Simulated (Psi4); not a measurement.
# SiH4Te (SMILES [SiH3][TeH]): PBE0/def2-TZVPPD (density fitting, core potential, sweep point 5)

Aim: the energy change on altering one bond length of SiH4Te at PBE0/def2-TZVPPD (density fitting, core potential, sweep point 5), from 2 runs. 

The results are computed with Psi4 1.11.

**1. The structure to begin with**

SiH4Te has 6 atoms, charge 0, and is taken as a singlet. As SMILES, `[SiH3][TeH]`. The coordinates come from a PBE0-D4/def2-TZVP relaxation.

Bond lengths: Si1–Te2 2.494 Å, Si1–H3 1.484 Å, Si1–H4 1.484 Å, Si1–H5 1.484 Å, Te2–H6 1.658 Å. Angles: Si1–Te2–H6 91.7°, Te2–Si1–H3 111.4°, Te2–Si1–H4 104.9°, Te2–Si1–H5 111.4°, H3–Si1–H4 109.9°, H3–Si1–H5 109.3°, H4–Si1–H5 109.9°.

**2. A single-point energy at PBE0/def2-TZVPPD (density fitting, core potential, sweep point 5)**

calc.py

```python
import psi4

psi4.set_memory('1600 MB')
psi4.set_num_threads(1)
psi4.set_output_file('run.log', False)

molecule = psi4.geometry("""
0 1
Si    -0.296600    -0.269700    -0.519700
Te    -0.105900     0.800200     1.725000
H      0.381100    -1.589500    -0.550900
H     -1.754100    -0.446400    -0.735900
H      0.269400     0.597600    -1.582500
H      1.548100     0.843900     1.617900
symmetry c1
""")

psi4.set_options({
    'basis': 'def2-TZVPPD',
    'reference': 'rks',
    'puream': True,
    'scf_type': 'df',
    'dft_radial_points': 99,
    'dft_spherical_points': 590,
})

e_tot = psi4.energy('PBE0')
print('E =', round(e_tot, 9))
for k, v in sorted(psi4.core.scalar_variables().items()):
    print(f'{k:45s} {v:18.10f}')
```

Started as:

```console
python calc.py
```

run.log:

```text
[...]
    !!!  WARNING: ECP capability is in beta. Please check occupations closely.  !!!
[...]
  Running in c1 symmetry.
[...]
  Nuclear repulsion =  109.024305306250696
[...]
  Multiplicity = 1
[...]
  Nalpha       = 21
  Nbeta        = 21
[...]
    Number of basis functions: 175
[...]
   @DF-RKS iter   1:  -559.18190698670799   -1.39828e+00   6.26120e-03 ADIIS/DIIS
[...]
   @DF-RKS iter   9:  -559.82136747182562   -3.13636e-08   2.34563e-07 DIIS
[...]
    Orbital Energies [Eh]
    ---------------------
    Doubly Occupied:
       1A    -66.265202     2A     -6.316912     3A     -5.346254
       4A     -4.441878     5A     -4.438582     6A     -4.431587
       7A     -3.681033     8A     -3.679099     9A     -3.678873
      10A     -1.620129    11A     -1.618493    12A     -1.611888
      13A     -1.609055    14A     -1.608225    15A     -0.662030
      16A     -0.547206    17A     -0.391624    18A     -0.374200
      19A     -0.357730    20A     -0.313435    21A     -0.241151
[...]
  @DF-RKS Final Energy:  -559.82136747182562
   => Energetics <=
    Nuclear Repulsion Energy =            109.0243053062506959
    One-Electron Energy =               -1088.2571641843223915
    Two-Electron Energy =                 452.0805452455513205
    DFT Exchange-Correlation Energy =     -32.6690538393051142
    Empirical Dispersion Energy =           0.0000000000000000
    VV10 Nonlocal Energy =                  0.0000000000000000
    Total Energy =                       -559.8213674718255106
[...]
 Multipole Moments:
 ------------------------------------------------------------------------------------
     Multipole            Electronic (a.u.)      Nuclear  (a.u.)        Total (a.u.)
 ------------------------------------------------------------------------------------
 L = 1.  Multiply by 2.5417464519 to convert [e a0] to [Debye]
 Dipole X            :          1.2775176           -1.2183312            0.0591864
 Dipole Y            :         18.8461513          -18.9298672           -0.0837159
 Dipole Z            :         39.7949794          -39.9793820           -0.1844026
 Magnitude           :                                                    0.2109874
[...]
```

Standard output:

```text
E = -559.821367472
CURRENT ENERGY                                   -559.8213674718
CURRENT REFERENCE ENERGY                         -559.8213674718
DD SOLVATION ENERGY                                 0.0000000000
DFT FUNCTIONAL TOTAL ENERGY                      -559.8213674718
DFT TOTAL ENERGY                                 -559.8213674718
DFT VV10 ENERGY                                     0.0000000000
DFT XC ENERGY                                     -32.6690538393
GRID ELECTRONS ALPHA                               21.0000003177
GRID ELECTRONS BETA                                21.0000003177
GRID ELECTRONS TOTAL                               42.0000006354
NUCLEAR REPULSION ENERGY                          109.0243053063
ONE-ELECTRON ENERGY                             -1088.2571641843
PCM POLARIZATION ENERGY                             0.0000000000
PE ENERGY                                           0.0000000000
SCF ITERATION ENERGY                             -559.8213674718
SCF ITERATIONS                                      9.0000000000
SCF TOTAL ENERGY                                 -559.8213674718
TWO-ELECTRON ENERGY                               452.0805452456
XC GRID RADIAL POINTS                              99.0000000000
XC GRID SPHERICAL POINTS                          590.0000000000
XC GRID TOTAL POINTS                           338453.0000000000
```

Wall time 41 s (1 thread of Intel Xeon Platinum 8259CL at 2.50GHz (Skylake/Cascade Lake), shared host); peak memory 0.99 GiB.

**3. The distorted shape**

calc.py

```python
import psi4

psi4.set_memory(1600000000)
psi4.set_num_threads(1)
psi4.core.set_output_file('h4site.out', False)

mol = psi4.geometry("""
0 1
Si    -1.123640    -0.291551    -0.466147
Te    -0.932940     0.778349     1.778553
H     -0.445940    -1.611351    -0.497347
H     -2.581140    -0.468251    -0.682347
H     -0.557640     0.575749    -1.528947
H      1.548100     0.843900     1.617900
symmetry c1
""")

options = {'puream': True, 'scf_type': 'df', 'dft_radial_points': 99, 'dft_spherical_points': 590}
psi4.set_options(options)

E, wfn = psi4.energy("pbe0/def2-TZVPPD", return_wfn=True)
print(f'total energy {E:.8f} hartree = {E * 27.211386:.5f} eV')
```

Started as:

```console
python calc.py
```

h4site.out:

```text
[...]
    !!!  WARNING: ECP capability is in beta. Please check occupations closely.  !!!
[...]
  Running in c1 symmetry.
[...]
  Nuclear repulsion =  106.059206200495979
[...]
  Multiplicity = 1
[...]
  Nalpha       = 21
  Nbeta        = 21
[...]
    Number of basis functions: 175
[...]
   @DF-RKS iter   1:  -558.74731170389248   -1.00324e+00   6.98336e-03 DIIS/ADIIS
[...]
   @DF-RKS iter  10:  -559.74373982074133   -1.12146e-07   4.55974e-07 DIIS
[...]
    Orbital Energies [Eh]
    ---------------------
    Doubly Occupied:
       1A    -66.268058     2A     -6.333833     3A     -5.349024
       4A     -4.461158     5A     -4.454338     6A     -4.446531
       7A     -3.683870     8A     -3.681879     9A     -3.681571
      10A     -1.636621    11A     -1.635805    12A     -1.628675
      13A     -1.623153    14A     -1.622260    15A     -0.648142
      16A     -0.542920    17A     -0.381800    18A     -0.375640
      19A     -0.321717    20A     -0.305221    21A     -0.244795
[...]
  @DF-RKS Final Energy:  -559.74373982074133
   => Energetics <=
    Nuclear Repulsion Energy =            106.0592062004959786
    One-Electron Energy =               -1082.0460814212699461
    Two-Electron Energy =                 448.8242399694121332
    DFT Exchange-Correlation Energy =     -32.5811045693794767
    Empirical Dispersion Energy =           0.0000000000000000
    VV10 Nonlocal Energy =                  0.0000000000000000
    Total Energy =                       -559.7437398207413253
[...]
 Multipole Moments:
 ------------------------------------------------------------------------------------
     Multipole            Electronic (a.u.)      Nuclear  (a.u.)        Total (a.u.)
 ------------------------------------------------------------------------------------
 L = 1.  Multiply by 2.5417464519 to convert [e a0] to [Debye]
 Dipole X            :         -0.1410591           -0.0640294           -0.2050885
 Dipole Y            :         18.7869301          -18.8993697           -0.1124396
 Dipole Z            :         39.8404039          -40.0541260           -0.2137221
 Magnitude           :                                                    0.3168297
[...]
```

Standard output:

```text
total energy -559.74373982 hartree = -15231.40297 eV
```

Wall time 41 s (1 thread of Intel Xeon Platinum 8259CL at 2.50GHz (Skylake/Cascade Lake), shared host); peak memory 0.99 GiB.

**4. What came out**

At PBE0/def2-TZVPPD (density fitting, core potential, sweep point 5):

```
                                                          quantity          value
                                         first shape: total energy  -559.82137 Eh
                                        first shape: dipole moment         0.54 D
                                          first shape: HOMO energy       -6.56 eV
                                          first shape: LUMO energy       -0.85 eV
                                        first shape: HOMO–LUMO gap        5.71 eV
                                     distorted shape: total energy  -559.74374 Eh
                                    distorted shape: dipole moment         0.81 D
                                      distorted shape: HOMO energy       -6.66 eV
                                      distorted shape: LUMO energy       -3.57 eV
                                    distorted shape: HOMO–LUMO gap        3.09 eV
energy change with the Te2–H6 bond stretched from 1.658 to 2.487 Å       2.112 eV
```

One bond (distorted shape) is far stretched, which a spin-restricted single reference describes badly; a broken-symmetry solution may lie lower. With the Te2–H6 bond stretched from 1.658 to 2.487 Å the energy rises by 2.11 eV (204 kJ/mol). A restricted reference can't describe the breaking bond well at this length.
